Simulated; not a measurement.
# Be: a trial structure relaxed, part 2 of 2

The task: take a trial cell of Be to zero force and stress.

DFT PBE, scalar-relativistic, plane waves, PAW. Earlier steps stand in the parts before.

## 4. Relaxation on the finer mesh

The end of the coarse run is made exact in the group found at a tolerance of 0.06 Å and reduced to its primitive cell, now 1 atoms.

input.yaml

```yaml
crystal:
  lattice:
    - [-1.2169534805, 1.2169534805, 1.3215158445]
    - [1.2169534805, -1.2169534805, 1.3215158445]
    - [1.2169534805, 1.2169534805, -1.3215158445]
  atoms:
    - { symbol: Be, position: [0.5, 0.5, 0.0] }
basis:
  ecutwfc: 420
kpoints:
  mp_grid: { grid: [32, 32, 32] }
hamiltonian:
  xc: pbe
scf:
  occupations: { method: gaussian, width: 0.1 }
output:
  forces: true
  stress: true
  eigenvalues: true
  write_density: true
  write_potential: true
  elf: true
  volumetric_format: npy
relax:
  adjacent_minimum: "off"
  f_tol: 0.01
  max_steps: 80
  cell: { stress_tol: 0.05 }
```

Launch:

```sh
$ dft run input.yaml --threads 1 --pin off --max-ram 2048MiB --backend cpu --events-out ev --progress --plain --runs-dir out
```

Standard output:

```text
Warning: RAYON_NUM_THREADS=1 ignored (pool sized by the plan → 1); use --threads N
Engine: dft, aarch64-unknown-linux-gnu
Pseudopotentials: kind: paw
Pseudopotential: Be, paw, valence charge 2, recommended cutoff 420 eV (normal), Be.paw
Functional definition: PBE
  parameter kappa = 0.804
  parameter beta = 0.06672455060314922
  exchange = pbe_x(kappa = kappa, mu = beta*pi^2/3)
  correlation = pbe_c(beta = beta)
Crystal: 1 atoms, lattice volume = 7.829 Å³
Basis set: ecut = 420 eV, 149 PW (Γ), exchange–correlation on 30×30×30 points (8 copies of the dense FFT grid, shifted against one another)
Bands: 5, of which v1, the nominal top of the filled ones, is band 1 counted from 1 (0 counted from 0)
Symmetry: 16 space group operations
Space group: I4/mmm (ITA 139), of the structure as read, at distance tolerance 2.0e-5 Å
k-points: 2393 of 32768
Non-local potential: Be, projectors of the file, l = 0: 2, l = 1: 2, l = 2: 1
PAW form: soft (Blöchl's): semilocal exchange-correlation on the pseudo side does not see the compensation charge
PAW one-centre angular grid: Be, 110 points (default); XC on 64 Gauss nodes
Initial density: superposition of atomic densities (neutral atoms: chi_scale 0, normalization atom), corrected by the library's trained network
Initial wavefunctions: pseudopotential atomic-orbital guess
Functional: x = pbe(κ = 0.804, μ = 0.2195149727645171), c = pbe(β = 0.06672455060314922)
SCF iter   1: F=—  HF=-92.659425 eV  |F-HF|=—  |Δ(HF+E_count)|=         —  Δρ=7.99e-4  dr2=2.48e-5  ethr=1.77e-3  ⟨swp⟩=4.7  Hψ=110844  notcnv=0
preconditioner: auto → none  [metal: Δε(μ)=0.010 eV  Ē_g=18.947 eV  σ=0.100 eV  W_gap=0.06  n_scr=0 (ndim 8)  ℏωp=18.8 eV  f_vac=0.000  D(μ)=0.12/eV (n_scr^D=0)]
SCF iter   2: F=—  HF=-92.659398 eV  |F-HF|=—  |Δ(HF+E_count)|=   2.72e-5  Δρ=4.01e-4  dr2=6.15e-6  ethr=1.24e-6  ⟨swp⟩=1.8  Hψ=33020  notcnv=0
iter 3 did not close the SCF: its close was put off for the readings that it lacked (scf_convergence_deferred on its scf_iter line)
SCF iter   3: F=-92.659383 eV  HF=-92.659383 eV  |F-HF|=1.21e-10  |Δ(HF+E_count)|=   1.49e-5  Δρ=8.67e-6  dr2=3.07e-9  ethr=3.08e-7  ⟨swp⟩=1.0  Hψ=12493  notcnv=0
iter 4 did not close the SCF: its close was put off for the readings that it lacked (scf_convergence_deferred on its scf_iter line)
SCF iter   4: F=-92.659383 eV  HF=-92.659383 eV  |F-HF|=2.92e-11  |Δ(HF+E_count)|=   6.39e-9  Δρ=1.90e-6  dr2=8.11e-11  ethr=1.53e-10  ⟨swp⟩=2.0  Hψ=14902  notcnv=0
iter 5 did not close the SCF: its close was put off for the readings that it lacked (scf_convergence_deferred on its scf_iter line)
SCF iter   5: F=-92.659383 eV  HF=-92.659383 eV  |F-HF|=6.54e-13  |Δ(HF+E_count)|=  3.28e-11  Δρ=2.04e-7  dr2=1.25e-12  ethr=4.06e-12  ⟨swp⟩=2.0  Hψ=14875  notcnv=0
SCF iter   6: F=-92.659383 eV  HF=-92.659383 eV  |F-HF|=4.26e-14  |Δ(HF+E_count)|=  7.11e-13  Δρ=2.10e-8  dr2=1.29e-14  ethr=1.00e-12  ⟨swp⟩=2.9  Hψ=34005  notcnv=0
SCF 1 converged in 6 iterations: F = -92.659383 eV  dr2 = 1.29e-14
relax step   1: F+E_penalty+E_count = -92.65938338 eV  Δ(F+E_penalty+E_count) = +0.000e0 eV  max|allowed force component| = 0.000e0 eV/Å  Δτ_max = 0.0000 Å  P = +0.058 GPa  Ω = 7.829 Å³  (6 SCF iters, accepted)
Crystal: 1 atoms, lattice volume = 7.830 Å³
Initial density: handed on by an earlier stage of this run
Initial wavefunctions: those handed on with the density
iter 1 solved again at ethr=1.84e-7 eV; its pass at ethr=3.10e-3 eV (dr2=3.68e-6 eV) is discarded
SCF iter   1: F=—  HF=-92.660509 eV  |F-HF|=—  |Δ(HF+E_count)|=         —  Δρ=2.82e-4  dr2=3.65e-6  ethr=1.84e-7  ⟨swp⟩=2.0  Hψ=127718  notcnv=0
preconditioner: auto → none  [metal: Δε(μ)=0.040 eV  Ē_g=18.959 eV  σ=0.100 eV  W_gap=0.22  n_scr=0 (ndim 8)  ℏωp=18.8 eV  f_vac=0.000  D(μ)=0.10/eV (n_scr^D=0)]
SCF iter   2: F=—  HF=-92.660488 eV  |F-HF|=—  |Δ(HF+E_count)|=   2.06e-5  Δρ=1.40e-4  dr2=8.92e-7  ethr=1.83e-7  ⟨swp⟩=1.0  Hψ=11965  notcnv=0
SCF iter   3: F=-92.660489 eV  HF=-92.660489 eV  |F-HF|=1.39e-10  |Δ(HF+E_count)|=   1.48e-7  Δρ=1.99e-6  dr2=9.07e-11  ethr=5.00e-9  ⟨swp⟩=4.9  Hψ=38422  notcnv=0
SCF 2 converged in 3 iterations: F = -92.660489 eV  dr2 = 9.07e-11
relax step   2: F+E_penalty+E_count = -92.66048857 eV  Δ(F+E_penalty+E_count) = -1.105e-3 eV  max|allowed force component| = 0.000e0 eV/Å  Δτ_max = 0.0000 Å  P = -0.038 GPa  Ω = 7.830 Å³  energy of the carried Pulay correction = +4.887e-7 eV  (3 SCF iters, dr2 threshold 1.00e-7 eV, accepted)
Crystal: 1 atoms, lattice volume = 7.749 Å³
Basis set: ecut = 420 eV, 141 PW (Γ), exchange–correlation on 30×30×30 points (8 copies of the dense FFT grid, shifted against one another)
iter 1 solved again at ethr=4.19e-6 eV; its pass at ethr=3.10e-3 eV (dr2=8.39e-5 eV) is discarded
SCF iter   1: F=—  HF=-92.663442 eV  |F-HF|=—  |Δ(HF+E_count)|=         —  Δρ=1.35e-3  dr2=8.55e-5  ethr=4.19e-6  ⟨swp⟩=1.6  Hψ=133050  notcnv=0
preconditioner: auto → none  [metal: Δε(μ)=0.007 eV  Ē_g=19.146 eV  σ=0.100 eV  W_gap=0.04  n_scr=0 (ndim 8)  ℏωp=18.9 eV  f_vac=0.000  D(μ)=0.13/eV (n_scr^D=0)]
SCF iter   2: F=—  HF=-92.663431 eV  |F-HF|=—  |Δ(HF+E_count)|=   1.10e-5  Δρ=6.70e-4  dr2=2.07e-5  ethr=4.19e-6  ⟨swp⟩=1.0  Hψ=11965  notcnv=0
SCF iter   3: F=-92.663432 eV  HF=-92.663432 eV  |F-HF|=2.83e-9  |Δ(HF+E_count)|=   1.37e-6  Δρ=8.79e-6  dr2=1.58e-9  ethr=5.00e-9  ⟨swp⟩=5.3  Hψ=46367  notcnv=0
SCF 3 converged in 3 iterations: F = -92.663432 eV  dr2 = 1.58e-9
relax step   3: F+E_penalty+E_count = -92.66343227 eV  Δ(F+E_penalty+E_count) = -2.944e-3 eV  max|allowed force component| = 0.000e0 eV/Å  Δτ_max = 0.0000 Å  P = +1.096 GPa  Ω = 7.749 Å³  energy of the carried Pulay correction = +2.335e-5 eV  (3 SCF iters, dr2 threshold 1.00e-7 eV, accepted)
Crystal: 1 atoms, lattice volume = 7.882 Å³
Basis set: ecut = 420 eV, 159 PW (Γ), exchange–correlation on 30×30×30 points (8 copies of the dense FFT grid, shifted against one another)
iter 1 solved again at ethr=4.29e-5 eV; its pass at ethr=3.10e-3 eV (dr2=8.59e-4 eV) is discarded
SCF iter   1: F=—  HF=-92.656980 eV  |F-HF|=—  |Δ(HF+E_count)|=         —  Δρ=4.06e-3  dr2=8.75e-4  ethr=4.29e-5  ⟨swp⟩=1.0  Hψ=135371  notcnv=0
preconditioner: auto → none  [metal: Δε(μ)=0.003 eV  Ē_g=18.874 eV  σ=0.100 eV  W_gap=0.02  n_scr=0 (ndim 8)  ℏωp=18.7 eV  f_vac=0.000  D(μ)=0.24/eV (n_scr^D=0)]
SCF iter   2: F=—  HF=-92.656936 eV  |F-HF|=—  |Δ(HF+E_count)|=   4.37e-5  Δρ=1.97e-3  dr2=2.04e-4  ethr=4.29e-5  ⟨swp⟩=1.0  Hψ=11965  notcnv=0
SCF iter   3: F=—  HF=-92.656925 eV  |F-HF|=—  |Δ(HF+E_count)|=   1.09e-5  Δρ=2.69e-5  dr2=1.53e-8  ethr=1.02e-5  ⟨swp⟩=1.0  Hψ=11965  notcnv=0
SCF iter   4: F=—  HF=-92.656918 eV  |F-HF|=—  |Δ(HF+E_count)|=   7.05e-6  Δρ=4.17e-6  dr2=6.25e-10  ethr=7.66e-10  ⟨swp⟩=3.9  Hψ=38699  notcnv=0
SCF iter   5: F=-92.656918 eV  HF=-92.656918 eV  |F-HF|=1.14e-13  |Δ(HF+E_count)|=  3.68e-10  Δρ=2.22e-7  dr2=2.33e-12  ethr=3.12e-11  ⟨swp⟩=3.8  Hψ=36000  notcnv=0
SCF 4 converged in 5 iterations: F = -92.656918 eV  dr2 = 2.33e-12
relax step   4: F+E_penalty+E_count = -92.65691816 eV  Δ(F+E_penalty+E_count) = +6.514e-3 eV  max|allowed force component| = 0.000e0 eV/Å  Δτ_max = 0.0000 Å  P = -0.169 GPa  Ω = 7.882 Å³  energy of the carried Pulay correction = -1.868e-6 eV  (5 SCF iters, rejected (line search))
Crystal: 1 atoms, lattice volume = 7.885 Å³
iter 1 solved again at ethr=3.04e-5 eV; its pass at ethr=3.10e-3 eV (dr2=6.07e-4 eV) is discarded
SCF iter   1: F=—  HF=-92.663690 eV  |F-HF|=—  |Δ(HF+E_count)|=         —  Δρ=3.37e-3  dr2=5.99e-4  ethr=3.04e-5  ⟨swp⟩=1.1  Hψ=133783  notcnv=0
preconditioner: auto → none  [metal: Δε(μ)=0.017 eV  Ē_g=18.915 eV  σ=0.100 eV  W_gap=0.09  n_scr=0 (ndim 8)  ℏωp=18.7 eV  f_vac=0.000  D(μ)=0.13/eV (n_scr^D=0)]
SCF iter   2: F=—  HF=-92.663665 eV  |F-HF|=—  |Δ(HF+E_count)|=   2.48e-5  Δρ=1.65e-3  dr2=1.42e-4  ethr=2.99e-5  ⟨swp⟩=1.0  Hψ=11965  notcnv=0
SCF iter   3: F=—  HF=-92.663659 eV  |F-HF|=—  |Δ(HF+E_count)|=   5.35e-6  Δρ=1.94e-5  dr2=8.60e-9  ethr=7.08e-6  ⟨swp⟩=1.0  Hψ=11965  notcnv=0
SCF iter   4: F=—  HF=-92.663648 eV  |F-HF|=—  |Δ(HF+E_count)|=   1.20e-5  Δρ=3.54e-6  dr2=4.67e-10  ethr=4.30e-10  ⟨swp⟩=2.0  Hψ=14368  notcnv=0
SCF iter   5: F=-92.663648 eV  HF=-92.663648 eV  |F-HF|=2.98e-13  |Δ(HF+E_count)|=  2.73e-10  Δρ=2.38e-7  dr2=3.07e-12  ethr=1.00e-12  ⟨swp⟩=3.7  Hψ=35995  notcnv=0
SCF 5 converged in 5 iterations: F = -92.663648 eV  dr2 = 3.07e-12
relax step   5: F+E_penalty+E_count = -92.66364751 eV  Δ(F+E_penalty+E_count) = -2.152e-4 eV  max|allowed force component| = 0.000e0 eV/Å  Δτ_max = 0.0000 Å  P = -1.084 GPa  Ω = 7.885 Å³  energy of the carried Pulay correction = -7.055e-6 eV  (5 SCF iters, accepted)
Crystal: 1 atoms, lattice volume = 7.810 Å³
iter 1 solved again at ethr=8.12e-8 eV; its pass at ethr=3.10e-3 eV (dr2=1.62e-6 eV) is discarded
SCF iter   1: F=—  HF=-92.663965 eV  |F-HF|=—  |Δ(HF+E_count)|=         —  Δρ=2.36e-4  dr2=1.62e-6  ethr=8.12e-8  ⟨swp⟩=2.3  Hψ=123393  notcnv=0
preconditioner: auto → none  [metal: Δε(μ)=0.012 eV  Ē_g=19.045 eV  σ=0.100 eV  W_gap=0.07  n_scr=0 (ndim 8)  ℏωp=18.8 eV  f_vac=0.000  D(μ)=0.12/eV (n_scr^D=0)]
SCF iter   2: F=—  HF=-92.663950 eV  |F-HF|=—  |Δ(HF+E_count)|=   1.52e-5  Δρ=1.18e-4  dr2=3.97e-7  ethr=8.10e-8  ⟨swp⟩=1.0  Hψ=11965  notcnv=0
SCF iter   3: F=-92.663949 eV  HF=-92.663949 eV  |F-HF|=8.83e-11  |Δ(HF+E_count)|=   9.90e-7  Δρ=2.29e-6  dr2=1.29e-10  ethr=5.00e-9  ⟨swp⟩=7.8  Hψ=69478  notcnv=0
SCF 6 converged in 3 iterations: F = -92.663949 eV  dr2 = 1.29e-10
relax step   6: F+E_penalty+E_count = -92.66394909 eV  Δ(F+E_penalty+E_count) = -3.016e-4 eV  max|allowed force component| = 0.000e0 eV/Å  Δτ_max = 0.0000 Å  P = +0.094 GPa  Ω = 7.810 Å³  energy of the carried Pulay correction = +1.010e-5 eV  (3 SCF iters, dr2 threshold 1.00e-7 eV, accepted)
Crystal: 1 atoms, lattice volume = 7.815 Å³
iter 1 solved again at ethr=1.27e-8 eV; its pass at ethr=3.10e-3 eV (dr2=2.54e-7 eV) is discarded
SCF iter   1: F=—  HF=-92.663966 eV  |F-HF|=—  |Δ(HF+E_count)|=         —  Δρ=7.28e-5  dr2=2.51e-7  ethr=1.27e-8  ⟨swp⟩=2.2  Hψ=122775  notcnv=0
preconditioner: auto → none  [metal: Δε(μ)=0.008 eV  Ē_g=19.036 eV  σ=0.100 eV  W_gap=0.04  n_scr=0 (ndim 8)  ℏωp=18.8 eV  f_vac=0.000  D(μ)=0.12/eV (n_scr^D=0)]
SCF iter   2: F=-92.663954 eV  HF=-92.663954 eV  |F-HF|=2.03e-9  |Δ(HF+E_count)|=   1.23e-5  Δρ=3.64e-5  dr2=6.16e-8  ethr=5.00e-9  ⟨swp⟩=4.6  Hψ=38012  notcnv=0
SCF 7 converged in 2 iterations: F = -92.663954 eV  dr2 = 6.16e-8
relax step   7: F+E_penalty+E_count = -92.66395406 eV  Δ(F+E_penalty+E_count) = -4.963e-6 eV  max|allowed force component| = 0.000e0 eV/Å  Δτ_max = 0.0000 Å  P = +0.006 GPa  Ω = 7.815 Å³  energy of the carried Pulay correction = +8.676e-6 eV  (2 SCF iters, dr2 threshold 1.00e-7 eV, accepted)
Initial wavefunctions: pseudopotential atomic-orbital guess (no wavefunctions were taken with the density)
iter 1 solved again at ethr=3.55e-9 eV; its pass at ethr=3.10e-3 eV (dr2=7.11e-8 eV) is discarded
SCF iter   1: F=—  HF=-92.663993 eV  |F-HF|=—  |Δ(HF+E_count)|=         —  Δρ=5.37e-5  dr2=7.12e-8  ethr=3.55e-9  ⟨swp⟩=3.1  Hψ=148572  notcnv=0
SCF iter   2: F=—  HF=-92.663981 eV  |F-HF|=—  |Δ(HF+E_count)|=   1.22e-5  Δρ=2.70e-5  dr2=1.73e-8  ethr=3.55e-9  ⟨swp⟩=1.0  Hψ=11965  notcnv=0
SCF iter   3: F=-92.663981 eV  HF=-92.663981 eV  |F-HF|=4.50e-12  |Δ(HF+E_count)|=   1.67e-8  Δρ=4.16e-7  dr2=5.02e-12  ethr=1.00e-12  ⟨swp⟩=3.9  Hψ=35950  notcnv=0
SCF 8 converged in 3 iterations: F = -92.663981 eV  dr2 = 5.02e-12
relax step   8: F+E_penalty+E_count = -92.66398056 eV  Δ(F+E_penalty+E_count) = -2.650e-5 eV  max|allowed force component| = 0.000e0 eV/Å  Δτ_max = 0.0000 Å  P = +0.007 GPa  Ω = 7.815 Å³  stress off target by 3.70e-2 GPa  SCF on the basis re-selected at this cell (its energy is not comparable with the rows above)  (3 SCF iters)
basis re-selected at this cell: Δ(F+E_penalty+E_count) = -2.650e-5 eV, ΔP = +0.001 GPa vs the last step (what re-selecting the basis moved, of the pressure what is left beyond the Pulay correction that the steps carried, after the strain that the cell walked since its last selection, with what the two solves' SCF thresholds leave and, on support functions, any second-order correction that the steps lacked; it is no measure of the basis error at this ecutwfc). This SCF's stress stands 3.70e-2 GPa from its target on what of the cell is left free (relax.cell.stress_tol is 5.00e-2 GPa) and its largest allowed force component is 0.00e0 eV/Å (relax.f_tol is 1.00e-2 eV/Å): within both
SCF converged after 3 iterations
Free energy (F): -92.663981 eV
Harris-Foulkes:  -92.663981 eV  (|F-HF|=4.50e-12)
Internal energy: -92.663360 eV  (E = F + TS)
E sigma→0 (E₀):  -92.663670 eV
Entropy (-TS):   -0.000621 eV (-0.621 meV/atom)
Fermi energy:    9.101386 eV
--- Per-component energies (eV) ---
  E_band       = 6.381444
  E_kinetic    = 21.293255
  E_local      = 3.027220  (includes V_loc(G=0)·N_el)
  E_nonlocal   = 4.309677
  E_hartree    = 0.019952
  E_xc         = -19.840410
  E_vxc        = -20.881238  (∫ρ·V_xc dr)
  E_paw        = -59.555108  (= ΣΔE_a)
  E_vpaw       = -1.407374  (= ΣTr[D̂ρ^β])
  E_aug_tail   = -0.000001  (compensation charges beyond the density's cutoff)
  E_ewald      = -41.917944
  E_smearing   = -0.000621  (= −TS)
  E_closure    = 0.000000  (closes the sum)
  Σ components = -92.663981   (vs F -92.663981, Δ=0.00e0)
--- Forces (eV/Å), atoms counted from 1 ---
  atom   1  Be     0.00000000    -0.00000000     0.00000000
  max |Σ_I F_I| component: 8.38e-31 eV/Å
--- Stress (GPa, compression-positive) ---
        0.029107       0.000000       0.000000
        0.000000       0.029107       0.000000
       -0.000000      -0.000000      -0.037019
  P = ⅓ Tr σ = 0.0071 GPa (0.071 kbar)
--- Band table (eV; the first three rows and the last of 2393) ---
  k-point 0: bands = ["-3.1787", "28.5497", "28.5545", "28.5545", "39.8907"]
  k-point 1: bands = ["-3.1443", "28.3864", "28.4039", "28.5135", "39.3801"]
  k-point 2: bands = ["-3.0412", "27.8710", "28.0006", "28.3911", "38.1443"]
  k-point 2392: bands = ["13.0654", "13.0885", "13.0885", "18.9311", "18.9455"]
--- Relaxed structure (7 steps of the walk, 6 accepted, 1 SCFs on fresh bases) ---
  F+E_penalty+E_count = -92.66398056 eV   max|allowed force component| = 0.000e0 eV/Å   (the final SCF, on the basis selected at the relaxed cell)
  cell:  # Å, volume = 7.8153 Å³
    - [-1.24990494930374, 1.24990494930374, 1.2506369094545624]
    - [1.24990494930374, -1.24990494930374, 1.2506369094545624]
    - [1.24990494930374, 1.24990494930374, -1.2506369094545624]
  atoms:
    - { symbol: Be, position: [0.49999999999999994, 0.49999999999999994, -1.3844465738511286e-33] }
```

Wall time 61 s (1 thread of Arm Neoverse V2, shared host); peak memory 0.5 GiB.

Step by step:

```csv
step,energy from step 1 (eV/cell),largest force component (eV/Å),pressure (GPa),volume (Å³)
1,0.0000,0.0000,0.06,7.83
2,-0.0011,0.0000,-0.04,7.83
3,-0.0040,0.0000,1.10,7.75
4,0.0025,0.0000,-0.17,7.88
5,-0.0043,0.0000,-1.08,7.88
6,-0.0046,0.0000,0.09,7.81
7,-0.0046,0.0000,0.01,7.82
8,-0.0046,0.0000,0.01,7.82
```

Step 1 is the start. Step 8 repeats the geometry before it on a plane-wave basis chosen anew for that cell, so its energy need not be comparable with the rows above. Step 4 was tried and not accepted.

Lengths and angles in the start's conventional setting:

|  | before | after | change |
| --- | --- | --- | --- |
| a (Å) | 2.434 | 2.500 | +2.7 % |
| b (Å) | 2.434 | 2.500 | +2.7 % |
| c (Å) | 2.643 | 2.501 | -5.4 % |
| volume (Å³/atom) | 7.83 | 7.82 | -0.2 % |
| shortest distance (Å) | 2.170 | 2.165 | -0.2 % |
| space group (0.01 Å) | I4/mmm | Im-3m | changed |

The run keeps the 16 symmetry operations of the start, so it could not have lowered the symmetry.

The maps below are laid out on this run's own conventional cell (a, b, c = 2.500, 2.500, 2.501 Å).

Density in a lattice plane of the grid's cell (edges 2.50 and 2.50 Å, at 0.000 of the third edge), which holds Be.

Ten even steps from ' ' (0.07 e/Å³) to '@' (0.27 e/Å³):
```
@@@@@@@@@@@@@@@@@@@@@@@@@@@@@@@@@@@@@@@@@@@@@@@@
@@@@@@@@@@@@@@@@@@@@@@@@@@@@@@@@@@@@@@@@@@@@@@@@
@@@@@@@@@@@@@@@@@@@@@@@@@@@@@@@@@@@@@@@@@@@@@@@@
@@@@@@@@@@@@@@@@@@@@@@@@@@@@@@@@@@@@@@@@@@@@@@@@
@@@@@@@@@@@@@@@@@@@@@@@@@@@@@@@@@@@@@@@@@@@@@@@@
##%%%%%%@@@@@@@@@@@@@@@@@@@@@@@@@@@@@@@@@@%%%%%%
++****##%%@@@@@@@@@@@@@@@@@@@@@@@@@@@@@@%%##****
::--==**##%%@@@@@@@@@@@@@@@@@@@@@@@@@@%%##**==--
..::::++##%%@@@@@@@@@@@@@@@@@@@@@@@@@@%%##++::::
    ..==**##@@@@@@@@@@@@@@@@@@@@@@@@@@##**==..  
..::::++##%%@@@@@@@@@@@@@@@@@@@@@@@@@@%%##++::::
::--==**##%%@@@@@@@@@@@@@@@@@@@@@@@@@@%%##**==--
++****##%%@@@@@@@@@@@@@@@@@@@@@@@@@@@@@@%%##****
##%%%%%%@@@@@@@@@@@@@@@@@@@@@@@@@@@@@@@@@@%%%%%%
@@@@@@@@@@@@@@@@@@@@@@@@@@@@@@@@@@@@@@@@@@@@@@@@
@@@@@@@@@@@@@@@@@@@@@@@@@@@@@@@@@@@@@@@@@@@@@@@@
@@@@@@@@@@@@@@@@@@@@@@@@@@@@@@@@@@@@@@@@@@@@@@@@
@@@@@@@@@@@@@@@@@@@@@@@@@@@@@@@@@@@@@@@@@@@@@@@@
@@@@@@@@@@@@@@@@@@@@@@@@@@@@@@@@@@@@@@@@@@@@@@@@
@@@@@@@@@@@@@@@@@@@@@@@@@@@@@@@@@@@@@@@@@@@@@@@@
```
Columns run along the first of these edges and rows up along the second, over one cell in 24 and 20 even steps from the bottom left corner. Atoms in the plane (fractional): Be at (0.00, 0.50).

ELF in the same plane.

Ten even steps from '0' (0.00) to '9' (0.62):
```
999999999999999999999999
999999999999999999999999
888899999999999999999888
666788999999999999988766
344567899999999999876544
122346789999999998764322
000124678999999987642100
000013568999999986531000
000002468899999886420000
000002357899999875320000
000002468899999886420000
000013568999999986531000
000124678999999987642100
122346789999999998764322
344567899999999999876544
666788999999999999988766
888899999999999999999888
999999999999999999999999
999999999999999999999999
999999999999999999999999
```
Columns run along the first of these edges and rows up along the second, over one cell in 24 and 20 even steps from the bottom left corner. Atoms in the plane (fractional): Be at (0.00, 0.50).

Both are smooth fields of the valence electrons: close to the nuclei they are not physical.

The highest ELF values outside the cores: 0.62 between the atoms, 1.4 Å from Be.

## 5. The same system, input altered

input.yaml

```yaml
crystal:
  lattice:
    - [-2.36197801, 2.36197801, 2.36336121]
    - [2.36197801, -2.36197801, 2.36336121]
    - [2.36197801, 2.36197801, -2.36336121]
  atoms:
    - { symbol: Be, position: [0.5, 0.5, 0.0] }
basis:
  ecutwfc: 420
kpoints:
  mp_grid: { grid: [32, 32, 32] }
hamiltonian:
  xc: pbe
scf:
  occupations: { method: gaussian, width: 0.1 }
  max_iter: 60
output:
  forces: true
  eigenvalues: true
  stress: true
```

Launch:

```sh
$ dft run input.yaml --threads 1 --pin off --max-ram 2048MiB --backend cpu --events-out ev --progress --plain --runs-dir out
```

Standard output, cut to the lines that bear on the results:

```text
Warning: RAYON_NUM_THREADS=1 ignored (pool sized by the plan → 1); use --threads N
[...]
Pseudopotentials: kind: paw
Pseudopotential: Be, paw, valence charge 2, recommended cutoff 420 eV (normal), Be.paw
Functional definition: PBE
[...]
Crystal: 1 atoms, lattice volume = 52.740 Å³
Basis set: ecut = 420 eV, 1055 PW (Γ), exchange–correlation on 60×60×60 points (8 copies of the dense FFT grid, shifted against one another)
Bands: 5, of which v1, the nominal top of the filled ones, is band 1 counted from 1 (0 counted from 0)
Symmetry: 16 space group operations
Space group: I4/mmm (ITA 139), of the structure as read, at distance tolerance 3.8e-5 Å
k-points: 2393 of 32768
[...]
SCF iter   1: F=—  HF=-89.268566 eV  |F-HF|=—  |Δ(HF+E_count)|=         —  Δρ=1.12e-3  dr2=1.33e-3  ethr=1.77e-3  ⟨swp⟩=7.7  Hψ=128100  notcnv=0
[...]
SCF iter   6: F=-89.270394 eV  HF=-89.270394 eV  |F-HF|=2.40e-12  |Δ(HF+E_count)|=  1.88e-10  Δρ=1.14e-7  dr2=1.48e-11  ethr=5.84e-11  ⟨swp⟩=1.0  Hψ=31002  notcnv=0
[...]
SCF converged after 6 iterations
Free energy (F): -89.270394 eV
[...]
E sigma→0 (E₀):  -89.270343 eV
Entropy (-TS):   -0.000101 eV (-0.101 meV/atom)
Fermi energy:    -1.587371 eV
[...]
--- Forces (eV/Å), atoms counted from 1 ---
  atom   1  Be    -0.00000000     0.00000000     0.00000000
[...]
--- Stress (GPa, compression-positive) ---
       -1.841585      -0.000000      -0.000000
       -0.000000      -1.841585      -0.000000
        0.000000      -0.000000      -1.841252
  P = ⅓ Tr σ = -1.8415 GPa (-18.415 kbar)
--- Band table (eV; the first three rows and the last of 2393) ---
  k-point 0: bands = ["-5.1309", "2.6184", "2.6188", "2.6188", "7.2476"]
[...]
```

Run time: 27 s. Hardware: 1 thread of Arm Neoverse V2, shared host; peak memory 1.1 GiB.

## 6. Checking the result

This run ends as converged. That alone doesn't make the input a sound one.

The structure is inflated by the factor 1.89 between bohr and ångström. The shortest distance in the input is 4.09 Å.

The cure: convert the lengths to the unit that the input reads.

```tsv
run	ending	energy change	pressure (GPa)	gap (eV)	force (eV/Å)	cycles	time
step 4	converged	0	0.0	0.00	0.00	-	61 s
altered	converged	+3.39 eV/atom	-1.8	0.14	0.00	6	27 s
```

Changing the structure moves the energy by +3.39 eV/atom, and the pressure goes from 0.0 to -1.8 GPa and the mesh shows a spacing of 0.14 eV at the Fermi level, which on a coarse mesh need not be a gap.

## 7. Summary of results

What follows sums up all 2 parts. Changes of volume or cell count from the first structure of part 1.

| quantity | value |
| --- | --- |
| symmetry at the end (tolerance 0.05 Å) | space group Im-3m (No. 229) |
| conventional cell | a = 2.500 Å, b = 2.500 Å, c = 2.500 Å, α = 90.00°, β = 90.00°, γ = 90.00° |
| volume | 7.82 Å³/atom |
| energy over the standard state | +0.10 eV/atom |
| gap on the mesh | none (metal) |

What this shows: The symmetry goes from space group P4/nmm (No. 129) to space group Im-3m (No. 229) (read at 0.05 Å; 0.001 Å gives I4/mmm (No. 139)), and the volume per atom shrinks by 17.2 % from the first guess. It lies above the element's standard state, so it is metastable at best. No finished test with a distortion of lower symmetry is shown, so the end may be a saddle point.
